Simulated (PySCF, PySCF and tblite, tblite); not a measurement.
# C5H6N2O2: conformers and averaged spectra, part 2 of 2

PySCF and tblite. Atoms count from 0.

### 8 Single-point energy, conformer 2: PBE0/def2-SVPD in chloroform

What the job is given:

```
{"job": {"xc": "PBE0", "basis": "def2-SVPD", "solvent": "chloroform", "kind": "sp"}, "charge": 0, "multiplicity": 1}
C      2.915794    -0.073279     0.667197
C      1.870628    -0.143467    -0.409084
O      2.118336    -0.159429    -1.587631
C      0.445337    -0.193522     0.054061
N      0.131927    -0.189907     1.324601
O     -1.226276    -0.244259     1.324420
C     -1.626771    -0.275790     0.043193
C     -3.076961    -0.330750    -0.234996
N     -0.632328    -0.247370    -0.785082
H      2.825791    -0.935910     1.344546
H      3.909525    -0.052145     0.204728
H      2.763579     0.823870     1.286082
H     -3.535732    -1.192366     0.271557
H     -3.229176    -0.414771    -1.316642
H     -3.574306     0.578857     0.133348
```

Output:

```text
coarse grid: 13448 points
cycle   1  E = -453.0299061228  dE =  1.654e+00  |g| = 8.607e-01  |ddm| = 6.071e+00
cycle   2  E = -452.6472114879  dE =  3.827e-01  |g| = 1.635e+00  |ddm| = 4.652e+00
cycle   3  E = -453.1759166104  dE = -5.287e-01  |g| = 1.828e-01  |ddm| = 3.378e+00
cycle   4  E = -453.1820274717  dE = -6.111e-03  |g| = 7.530e-02  |ddm| = 3.653e-01
cycle   5  E = -453.1831020108  dE = -1.075e-03  |g| = 2.353e-02  |ddm| = 1.222e-01
cycle   6  E = -453.1832151131  dE = -1.131e-04  |g| = 5.961e-03  |ddm| = 4.269e-02
cycle   7  E = -453.1832226392  dE = -7.526e-06  |g| = 2.051e-03  |ddm| = 1.159e-02
final grid: 132672 points
cycle   8  E = -453.2528997216  dE = -9.510e-06  |g| = 1.502e-02  |ddm| = 1.197e-01
cycle   9  E = -453.2527845026  dE =  1.152e-04  |g| = 2.865e-02  |ddm| = 5.458e-02
cycle  10  E = -453.2529439852  dE = -1.595e-04  |g| = 1.965e-03  |ddm| = 3.697e-02
cycle  11  E = -453.2529448679  dE = -8.827e-07  |g| = 2.608e-04  |ddm| = 3.164e-03
cycle  12  E = -453.2529448810  dE = -1.316e-08  |g| = 1.186e-04  |ddm| = 6.201e-04
cycle  13  E = -453.2529448839  dE = -2.929e-09  |g| = 3.600e-05  |ddm| = 2.113e-04
cycle  14  E = -453.2529448842  dE = -2.344e-10  |g| = 1.198e-05  |ddm| = 6.298e-05
converged SCF energy = -453.2529448842
```

It took 19 s on 1 thread of Arm Neoverse V1, shared host; peak memory 0.95 GiB.

In short: HOMO -8.06 eV, LUMO -2.08 eV; dipole 3.81 D.

### 9 Couplings, conformer 1: B3LYP/pcSseg-1+pcJ-1

What the job is given:

```
{"job": {"xc": "B3LYP", "basis": {"default": "pcSseg-1", "H": "pcJ-1"}, "nuclei": ["H", "F", "P", "Si", "B"], "kind": "j"}, "charge": 0, "multiplicity": 1}
C     -2.586598    -0.237419     0.213748
C     -1.873514     0.930899    -0.401747
O     -2.400740     1.983501    -0.657160
C     -0.417321     0.713102    -0.694306
N      0.336871     1.638107    -1.229273
O      1.555648     1.040066    -1.322427
C      1.444635    -0.202061    -0.835943
C      2.644897    -1.064001    -0.819554
N      0.240577    -0.459710    -0.431868
H     -3.638563     0.024765     0.376268
H     -2.504277    -1.119770    -0.439269
H     -2.106596    -0.516576     1.164652
H      2.365004    -2.061599    -0.463173
H      3.412497    -0.642341    -0.153214
H      3.080818    -1.139656    -1.826479
```

Output:

```text
coarse grid: 13448 points
cycle   1  E = -453.7368795112  dE =  1.687e+00  |g| = 9.971e-01  |ddm| = 3.497e+00
cycle   2  E = -453.0994968775  dE =  6.374e-01  |g| = 2.044e+00  |ddm| = 3.935e+00
cycle   3  E = -453.9160015206  dE = -8.165e-01  |g| = 2.792e-01  |ddm| = 3.214e+00
cycle   4  E = -453.9291533245  dE = -1.315e-02  |g| = 1.334e-01  |ddm| = 2.967e-01
cycle   5  E = -453.9322310499  dE = -3.078e-03  |g| = 5.342e-02  |ddm| = 1.190e-01
cycle   6  E = -453.9328004060  dE = -5.694e-04  |g| = 1.566e-02  |ddm| = 4.277e-02
cycle   7  E = -453.9328433226  dE = -4.292e-05  |g| = 6.121e-03  |ddm| = 1.277e-02
cycle   8  E = -453.9328508047  dE = -7.482e-06  |g| = 1.204e-03  |ddm| = 5.077e-03
final grid: 132672 points
cycle   9  E = -454.0222208407  dE = -3.745e-05  |g| = 7.548e-03  |ddm| = 2.967e-02
cycle  10  E = -454.0221949980  dE =  2.584e-05  |g| = 1.391e-02  |ddm| = 1.537e-02
cycle  11  E = -454.0222313920  dE = -3.639e-05  |g| = 2.478e-03  |ddm| = 1.258e-02
cycle  12  E = -454.0222326122  dE = -1.220e-06  |g| = 3.180e-04  |ddm| = 2.213e-03
cycle  13  E = -454.0222326228  dE = -1.060e-08  |g| = 2.320e-04  |ddm| = 3.908e-04
cycle  14  E = -454.0222326335  dE = -1.073e-08  |g| = 7.135e-05  |ddm| = 1.950e-04
cycle  15  E = -454.0222326346  dE = -1.105e-09  |g| = 1.961e-05  |ddm| = 6.675e-05
cycle  16  E = -454.0222326347  dE = -7.458e-11  |g| = 5.192e-06  |ddm| = 1.817e-05
converged SCF energy = -454.0222326347

Indirect spin-spin couplings (Hz)
  i      j    bonds     total        FC       PSO       DSO        SD
  9 H   10 H    2    -12.566   -12.428     2.453    -2.591         -
  9 H   11 H    2    -12.720   -12.582     2.451    -2.588         -
 10 H   11 H    2    -22.363   -22.369     2.089    -2.083         -
 12 H   13 H    2    -15.515   -15.349     2.430    -2.596         -
 12 H   14 H    2    -14.670   -14.492     2.450    -2.628         -
 13 H   14 H    2    -20.322   -20.233     2.348    -2.437         -
```

It took 32 s on 1 thread of Arm Neoverse V1, shared host; peak memory 1 GiB.

Key values: HOMO -7.47 eV, LUMO -2.14 eV; dipole 4.89 D.

### 10 Couplings, conformer 2: B3LYP/pcSseg-1+pcJ-1

What the job is given:

```
{"job": {"xc": "B3LYP", "basis": {"default": "pcSseg-1", "H": "pcJ-1"}, "nuclei": ["H", "F", "P", "Si", "B"], "kind": "j"}, "charge": 0, "multiplicity": 1}
C      2.915794    -0.073279     0.667197
C      1.870628    -0.143467    -0.409084
O      2.118336    -0.159429    -1.587631
C      0.445337    -0.193522     0.054061
N      0.131927    -0.189907     1.324601
O     -1.226276    -0.244259     1.324420
C     -1.626771    -0.275790     0.043193
C     -3.076961    -0.330750    -0.234996
N     -0.632328    -0.247370    -0.785082
H      2.825791    -0.935910     1.344546
H      3.909525    -0.052145     0.204728
H      2.763579     0.823870     1.286082
H     -3.535732    -1.192366     0.271557
H     -3.229176    -0.414771    -1.316642
H     -3.574306     0.578857     0.133348
```

Output:

```text
coarse grid: 13448 points
cycle   1  E = -453.7371521178  dE =  1.691e+00  |g| = 9.995e-01  |ddm| = 3.496e+00
cycle   2  E = -453.0594724001  dE =  6.777e-01  |g| = 2.086e+00  |ddm| = 3.932e+00
cycle   3  E = -453.9170606005  dE = -8.576e-01  |g| = 2.784e-01  |ddm| = 3.241e+00
cycle   4  E = -453.9303877236  dE = -1.333e-02  |g| = 1.329e-01  |ddm| = 3.119e-01
cycle   5  E = -453.9333787311  dE = -2.991e-03  |g| = 5.150e-02  |ddm| = 1.158e-01
cycle   6  E = -453.9339055963  dE = -5.269e-04  |g| = 1.592e-02  |ddm| = 4.234e-02
cycle   7  E = -453.9339551676  dE = -4.957e-05  |g| = 6.030e-03  |ddm| = 1.486e-02
cycle   8  E = -453.9339624797  dE = -7.312e-06  |g| = 1.420e-03  |ddm| = 4.810e-03
final grid: 132672 points
cycle   9  E = -454.0232410424  dE = -3.514e-05  |g| = 8.161e-03  |ddm| = 2.686e-02
cycle  10  E = -454.0232069708  dE =  3.407e-05  |g| = 1.576e-02  |ddm| = 1.810e-02
cycle  11  E = -454.0232535257  dE = -4.655e-05  |g| = 2.329e-03  |ddm| = 1.447e-02
cycle  12  E = -454.0232546186  dE = -1.093e-06  |g| = 3.053e-04  |ddm| = 2.124e-03
cycle  13  E = -454.0232546287  dE = -1.011e-08  |g| = 2.225e-04  |ddm| = 3.904e-04
cycle  14  E = -454.0232546380  dE = -9.256e-09  |g| = 7.763e-05  |ddm| = 1.958e-04
cycle  15  E = -454.0232546393  dE = -1.280e-09  |g| = 1.885e-05  |ddm| = 7.151e-05
cycle  16  E = -454.0232546394  dE = -7.446e-11  |g| = 5.878e-06  |ddm| = 1.686e-05
converged SCF energy = -454.0232546394

Indirect spin-spin couplings (Hz)
  i      j    bonds     total        FC       PSO       DSO        SD
  9 H   10 H    2    -12.942   -12.802     2.448    -2.588         -
  9 H   11 H    2    -21.888   -21.881     2.123    -2.130         -
 10 H   11 H    2    -13.201   -13.064     2.443    -2.580         -
 12 H   13 H    2    -14.723   -14.544     2.453    -2.633         -
 12 H   14 H    2    -20.225   -20.135     2.352    -2.441         -
 13 H   14 H    2    -15.468   -15.299     2.435    -2.605         -
```

Wall time 32 s (1 thread of Arm Neoverse V1, shared host); peak memory 1 GiB.

In short: HOMO -7.52 eV, LUMO -2.14 eV; dipole 2.99 D.

### 11 The ensemble: properties at WP04/pcSseg-1 in chloroform

What the job is given:

```
{"job": {"study": "conf", "smiles": "CC(=O)c1noc(C)n1", "search": {"seed": 8853, "n_embed": 90, "ff_keep": 14, "window": 3.0, "nmax": 8, "temps": [220, 260, 298.15, 340, 380], "t_ref": 298.15, "order": 0.0005, "geom": true}, "level": {"nmr": {"xc": "WP04", "basis": "pcSseg-1", "solvent": "chloroform"}, "sp": {"xc": "PBE0", "basis": "def2-SVPD", "solvent": "chloroform"}, "j": {"xc": "B3LYP", "basis": {"default": "pcSseg-1", "H": "pcJ-1"}, "nuclei": ["H", "F", "P", "Si", "B"], "top": 4}}, "kind": "conf"}, "charge": 0, "multiplicity": 1}
C      2.915794    -0.073279     0.667197
C      1.870628    -0.143467    -0.409084
O      2.118336    -0.159429    -1.587631
C      0.445337    -0.193522     0.054061
N      0.131927    -0.189907     1.324601
O     -1.226276    -0.244259     1.324420
C     -1.626771    -0.275790     0.043193
C     -3.076961    -0.330750    -0.234996
N     -0.632328    -0.247370    -0.785082
H      2.825791    -0.935910     1.344546
H      3.909525    -0.052145     0.204728
H      2.763579     0.823870     1.286082
H     -3.535732    -1.192366     0.271557
H     -3.229176    -0.414771    -1.316642
H     -3.574306     0.578857     0.133348
```

Output:

```text
conformer  sym    E(xTB)   E(DFT)   G(298.15 K)  weight  dipole/D
    1     Cs      0.000    0.728    0.682   0.2404    6.159
    2     Cs      0.326    0.000    0.000   0.7596    3.815

mean shielding (ppm) by class
class atoms           220 K      260 K   298.15 K      340 K      380 K
  0 C  0            141.057    140.988    140.932    140.881    140.839
  1 C  1            -24.552    -24.606    -24.649    -24.689    -24.721
  2 O  2           -308.152   -307.645   -307.235   -306.856   -306.552
  3 C  3             -1.409     -1.386     -1.368     -1.351     -1.337
  4 N  4           -166.886    -166.79   -166.712   -166.641   -166.583
  5 O  5            -95.822    -95.906    -95.973    -96.036    -96.086
  6 C  6            -16.766    -16.754    -16.744    -16.734    -16.727
  7 C  7            156.625    156.625    156.626    156.626    156.626
  8 N  8             -22.93    -23.016    -23.086    -23.151    -23.203
  9 H  9,10,11       28.772     28.772     28.772     28.772     28.772
 10 H  12,13,14      28.731      28.73      28.73      28.73      28.73
```

The search (ETKDG and KDG, MMFF94s, GFN2-xTB) embedded 90 structures, kept 2 distinct ones after the force field and 2 after xTB; 2 were carried on (window 3.0 kcal/mol at the search's own energies). Energies: PBE0/def2-SVPD in chloroform with D3(BJ).

Conformer by conformer (298 K):

| no. | group | mirror pair | ΔE xTB | ΔE DFT | ΔG | weight (%) | μ (D) | O2–C1–C3–N4 (°) | A, B, C (GHz) |
| --- | --- | --- | --- | --- | --- | --- | --- | --- | --- |
| 1 | Cs | no | 0.00 | 0.73 | 0.68 | 24.0 | 6.16 | 0 | 4.21, 1.10, 0.88 |
| 2 | Cs | no | 0.33 | 0.00 | 0.00 | 76.0 | 3.81 | 179 | 4.44, 1.08, 0.88 |

Energies in kcal/mol. ΔG holds xTB vibrations and rotation, symmetry numbers and mirror pairs.

Weights (%) by temperature:

| no. | 220 K | 260 K | 298 K | 340 K | 380 K |
| --- | --- | --- | --- | --- | --- |
| 2 | 83.3 | 79.2 | 76.0 | 72.9 | 70.5 |
| 1 | 16.7 | 20.8 | 24.0 | 27.1 | 29.5 |

Other ways of weighting, at the same temperature:

| scheme | 2 | 1 | mean μ (D) |
| --- | --- | --- | --- |
| DFT free energy | 76 | 24 | 4.38 |
| DFT energy, symmetry counted | 77 | 23 | 4.35 |
| DFT energy alone | 77 | 23 | 4.35 |
| xTB energy, symmetry counted | 37 | 63 | 5.30 |
| xTB free energy | 35 | 65 | 5.34 |
| lowest conformer only | 100 | 0 | 3.81 |
| equal weights | 50 | 50 | 4.99 |

Shifts against references run at the same level (15N NH3 249.6, 17O H2O 324.9, 13C TMS 173.1, 1H TMS 31.55 ppm of shielding), by class of atoms, at 298 K:

| atoms | environment | no. 2 | no. 1 | average |
| --- | --- | --- | --- | --- |
| C1 | ketone carbonyl carbon | 197.4 | 198.8 | 197.8 |
| C6 | substituted aromatic carbon next to the ring oxygen | 189.9 | 189.6 | 189.9 |
| C3 | substituted aromatic carbon next to a ring nitrogen | 174.6 | 174.1 | 174.5 |
| C0 | methyl carbon α to a carbonyl | 31.8 | 33.5 | 32.2 |
| C7 | methyl carbon on an aromatic ring | 16.5 | 16.5 | 16.5 |
| H12, H13, H14 | hydrogen on a methyl carbon on an aromatic ring | 2.82 | 2.82 | 2.82 |
| H9, H10, H11 | hydrogen on a methyl carbon α to a carbonyl | 2.78 | 2.77 | 2.78 |
| O2 | ketone oxygen | 635.1 | 622.6 | 632.1 |
| O5 | aromatic ring oxygen | 420.4 | 422.4 | 420.9 |
| N4 | pyridine-type nitrogen of an azole | 416.9 | 414.5 | 416.3 |
| N8 | pyridine-type nitrogen of an azole | 272.2 | 274.3 | 272.7 |

Couplings (Hz, B3LYP/pcSseg-1+pcJ-1; one pair named for each class, the eight largest averages at most for each number of bonds), from conformers that hold 100 % of the weight:

| pair | bonds | no. 2 | no. 1 | average |
| --- | --- | --- | --- | --- |
| H12–H13 | 2 | -16.8 | -16.8 | -16.8 |
| H9–H10 | 2 | -16.0 | -15.9 | -16.0 |

### 12 Outcome

The summary covers parts 1 to 2.

| quantity | value |
| --- | --- |
| conformers | 2; the first in weight is no. 2 (Cs), 76 % at 298 K |
| root-mean-square dipole | 4.49 D |
| averaged 13C shifts (WP04/pcSseg-1 in chloroform) | 197.8, 189.9, 174.5, 32.2, 16.5 ppm |
| averaged 1H shifts (WP04/pcSseg-1 in chloroform) | 2.82, 2.78 ppm |

**Reading.** Conformer 2 leads with 76 % at 298 K, and its share goes from 83 % at 220 K to 71 % at 380 K. xTB puts no. 1 lowest, DFT no. 2. Among conformers over 5 %, C0 differs by 1.7 ppm, while the average moves by 0.2 ppm from 220 to 380 K.
